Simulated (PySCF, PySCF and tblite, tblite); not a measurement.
# C9H13+: a path driven as a shift of bonds, and NMR exchange, part 2 of 2

PySCF and tblite. Atoms count from 0. The steps go on from the part before.

### 10 Shieldings, end: PBE/pcSseg-1

What the job is given:

```
{"job": {"kind": "nmr", "xc": "PBE", "basis": "pcSseg-1", "pop": false}, "charge": 1, "multiplicity": 1}
C     -1.618252     2.000880    -0.271746
C     -0.419184     1.118512    -0.370462
C      0.557250     1.372790    -1.331289
C      1.716649     0.592446    -1.465572
C      1.898511    -0.487128    -0.661128
C      0.911709    -0.859618     0.361872
C     -0.251968     0.039118     0.497282
C      0.485750    -2.342889     0.157110
C     -1.235735    -0.224223     1.561201
H     -1.624227     2.739837    -1.066917
H     -2.535384     1.417874    -0.334245
H     -1.628946     2.527405     0.682008
H      0.419150     2.211212    -2.000074
H      2.443961     0.852997    -2.218845
H      2.764253    -1.123650    -0.769276
H      1.434088    -0.859416     1.333189
H     -0.036608    -2.440786    -0.790397
H     -0.167350    -2.674621     0.956858
H      1.365664    -2.978549     0.140213
H     -1.439674     0.688608     2.122802
H     -2.192450    -0.516100     1.120530
H     -0.916464    -0.999810     2.250360
```

Log:

```text
coarse grid: 17840 points
cycle   1  E = -349.8298366702  dE =  1.117e+00  |g| = 5.659e-01  |ddm| = 4.456e+00
cycle   2  E = -349.7384299820  dE =  9.141e-02  |g| = 8.138e-01  |ddm| = 1.237e+00
cycle   3  E = -349.9013895550  dE = -1.630e-01  |g| = 1.916e-01  |ddm| = 7.639e-01
cycle   4  E = -349.9091599405  dE = -7.770e-03  |g| = 1.039e-01  |ddm| = 2.863e-01
cycle   5  E = -349.9123094357  dE = -3.149e-03  |g| = 2.391e-02  |ddm| = 1.248e-01
cycle   6  E = -349.9124567157  dE = -1.473e-04  |g| = 6.566e-03  |ddm| = 3.269e-02
cycle   7  E = -349.9124640133  dE = -7.298e-06  |g| = 4.056e-03  |ddm| = 9.255e-03
cycle   8  E = -349.9124688038  dE = -4.790e-06  |g| = 7.641e-04  |ddm| = 4.670e-03
final grid: 170712 points
cycle   9  E = -349.9872462033  dE = -6.462e-05  |g| = 1.592e-02  |ddm| = 7.599e-02
cycle  10  E = -349.9871796565  dE =  6.655e-05  |g| = 2.230e-02  |ddm| = 3.938e-02
cycle  11  E = -349.9873098470  dE = -1.302e-04  |g| = 3.807e-03  |ddm| = 2.587e-02
cycle  12  E = -349.9873139230  dE = -4.076e-06  |g| = 1.102e-03  |ddm| = 4.782e-03
cycle  13  E = -349.9873142492  dE = -3.262e-07  |g| = 4.210e-04  |ddm| = 1.415e-03
cycle  14  E = -349.9873142951  dE = -4.593e-08  |g| = 1.297e-04  |ddm| = 5.077e-04
cycle  15  E = -349.9873142995  dE = -4.428e-09  |g| = 4.219e-05  |ddm| = 1.621e-04
cycle  16  E = -349.9873143000  dE = -4.713e-10  |g| = 1.048e-05  |ddm| = 4.993e-05
converged SCF energy = -349.9873143000

GIAO shielding tensors (ppm)
atom      isotropic    diamagn.    paramagn.     s11        s22        s33       span
  0 C      159.621     247.089     -87.468    149.626    150.944    178.293     28.667
  1 C       30.027     262.108    -232.081    -60.391    -13.104    163.575    223.965
  2 C       11.487     253.819    -242.332    -83.157    -30.720    148.337    231.494
  3 C       44.656     254.100    -209.443    -60.357     24.671    169.655    230.012
  4 C       -8.386     258.058    -266.443   -141.746    -39.469    156.058    297.804
  5 C      119.200     252.548    -133.348     66.069    128.636    162.895     96.826
  6 C      -38.171     265.974    -304.145   -154.430   -115.426    155.344    309.774
  7 C      161.908     248.040     -86.132    143.946    155.614    186.163     42.217
  8 C      150.493     249.817     -99.324    127.807    159.917    163.756     35.950
  9 H       28.872      28.400       0.472     24.106     27.771     34.739     10.633
 10 H       29.055      29.320      -0.265     24.503     28.500     34.160      9.657
 11 H       28.859      28.346       0.512     24.467     27.775     34.334      9.867
 12 H       22.893      32.102      -9.209     20.279     20.673     27.727      7.448
 13 H       23.449      29.535      -6.086     20.928     23.263     26.155      5.228
 14 H       22.557      31.144      -8.587     18.557     21.235     27.881      9.324
 15 H       27.146      30.956      -3.810     22.938     25.520     32.980     10.042
 16 H       30.833      30.876      -0.043     26.197     28.025     38.278     12.080
 17 H       28.981      30.354      -1.373     23.796     29.117     34.029     10.232
 18 H       29.048      28.469       0.580     24.335     27.104     35.706     11.371
 19 H       28.426      29.716      -1.289     23.672     28.113     33.495      9.823
 20 H       28.629      29.860      -1.231     24.539     27.343     34.004      9.465
 21 H       28.342      30.784      -2.442     23.254     29.634     32.138      8.884
```

Run time: 62 s. Hardware: 1 thread of Arm Neoverse V1, shared host; peak memory 0.77 GiB.

This run: HOMO -11.18 eV, LUMO -8.66 eV.

### 11 Kinetics and line shapes

What the job is given:

```
{"job": {"smiles": "CC1=C[CH+]C=CC1(C)C", "charge": 1, "mult": 1, "motion": "shift", "what": "1,2-shift in an arenium ion", "atoms": [7, 6, 5], "drives": [{"terms": [["d", [7, 6], 1], ["d", [7, 5], -1]], "neg": true, "n": 14}], "study": "path", "level": {"kind": "nmr", "xc": "PBE", "basis": "pcSseg-1"}, "fields": [80, 300, 800], "first": 5, "seed": 44, "kind": "path"}, "charge": 1, "multiplicity": 1}
C     -1.721712     1.251832    -0.578480
C     -0.355003     0.715420    -0.504559
C      0.640972     1.232460    -1.314572
C      1.958560     0.815516    -1.204034
C      2.339914    -0.152800    -0.259831
C      1.397329    -0.708491     0.546026
C     -0.039809    -0.385610     0.440137
C     -0.659463    -1.690615    -0.174617
C     -0.666115    -0.181778     1.832960
H     -1.881231     1.819155    -1.491771
H     -2.480861     0.476518    -0.491482
H     -1.880370     1.930465     0.265162
H      0.390908     2.002448    -2.030081
H      2.710415     1.255544    -1.843641
H      3.377690    -0.436613    -0.176400
H      1.671825    -1.455084     1.277507
H     -0.259374    -1.880104    -1.167250
H     -1.738107    -1.582562    -0.238257
H     -0.429876    -2.535363     0.467806
H     -0.289277     0.735409     2.278691
H     -1.747899    -0.127387     1.770340
H     -0.404075    -1.012141     2.482357
```

Log:

```text
stationary points (kcal/mol above the start)
  n  kind          group   xTB      DFT    lowest mode
  0  minimum      C1       0.00     0.00      58.9
  1  saddle       C1      11.30    15.73    -392.9
  2  minimum      C1      -4.92    -3.23      52.0

GFN2-xTB energies: T/K, barrier G, reaction G (kcal/mol), k forward, k back (1/s)
 150.00    10.98    -5.19   0.000318   8.66e-12
 200.00    11.09    -5.23        3.2   6.21e-06
 250.00    11.21    -5.26        831      0.021
 298.15    11.33    -5.29   3.08e+04       4.09
 350.00    11.47    -5.32   5.05e+05        241
 400.00    11.60    -5.34   3.81e+06   4.58e+03
 500.00    11.89    -5.39   6.61e+07   2.91e+05

PBE/pcSseg-1 + D3(BJ) energies: T/K, barrier G, reaction G (kcal/mol), k forward, k back (1/s)
 150.00    15.40    -3.50   1.13e-10    8.9e-16
 200.00    15.51    -3.54   4.65e-05   6.34e-09
 250.00    15.63    -3.57      0.112    8.5e-05
 298.15    15.76    -3.60       17.5     0.0403
 350.00    15.89    -3.63        868       4.71
 400.00    16.03    -3.65   1.45e+04        146
 500.00    16.32    -3.70   7.67e+05   1.85e+04
```

Barriers by level (kcal/mol; entropies in cal/(mol K)). Zero-point and thermal terms come from xTB in every row. ΔG‡ leaves symmetry out; the rate counts one path; effective ΔG‡, where given, is the barrier that would give that rate by Eyring's equation alone:

| level | ΔE‡ | with zero-point | ΔH‡ | ΔS‡ | ΔG‡ (298 K) | ΔE of reaction | k at 298 K (1/s) | effective ΔG‡ |
| --- | --- | --- | --- | --- | --- | --- | --- | --- |
| GFN2-xTB | 11.30 | 10.76 | 10.26 | -3.6 | 11.33 | -4.92 | 3.1e+04 | 11.33 |
| PBE/pcSseg-1 + D3(BJ) | 15.73 | 15.18 | 14.69 | -3.6 | 15.76 | -3.23 | 18 | 15.76 |

Sites that the driver pairs across this motion, and where their lines would merge (no couplings; faster rotations or exchange between molecules can average them sooner):

| nucleus | sites: shielding (ppm) | proton frequency (MHz) | spread (Hz) | coalescence (K) | lines at 298 K |
| --- | --- | --- | --- | --- | --- |
| ¹³C | C6: 115.7; C6 (end): -38.2 | 800 | 30958 | not given | – |
| ¹³C | C5: -20.3; C5 (end): 119.2 | 800 | 28068 | not given | – |
| ¹³C | C1: -47.4; C1 (end): 30.0 | 800 | 15586 | not given | – |
| ¹³C | C4: 46.7; C4 (end): -8.4 | 800 | 11087 | not given | – |
| ¹³C | C3: 13.0; C3 (end): 44.7 | 800 | 6373 | not given | – |
| ¹³C | C2: 42.5; C2 (end): 11.5 | 800 | 6235 | not given | – |
| ¹H | H15: 22.35; H15 (end): 27.15 | 800 | 3840 | not given | – |
| ¹³C | C7: 148.6; C7 (end): 161.9 | 800 | 2687 | not given | – |

A dash: the driver gave no coalescence for this row (it judged the minor form too scarce).

Rows that set an atom against itself at the end compare its shielding in the two forms.

### 12 Results

This closing draws on all 2 parts.

| quantity | value |
| --- | --- |
| barrier (PBE/pcSseg-1 + D3(BJ)) | ΔE‡ 15.7, ΔG‡(298 K) 15.8 kcal/mol |
| barrier (GFN2-xTB) | ΔE‡ 11.3 kcal/mol |
| rate at 298 K | 18 s⁻¹ |
| end of the path | -3.2 kcal/mol from the start |
| stages that failed or stayed incomplete | 1 |

In words: The barrier is 15.7 kcal/mol at the DFT level (xTB: 11.3); with thermal terms and the count of paths the DFT value gives a rate of 18 s⁻¹ at 298 K. An error of 1.4 kcal/mol changes that rate tenfold.
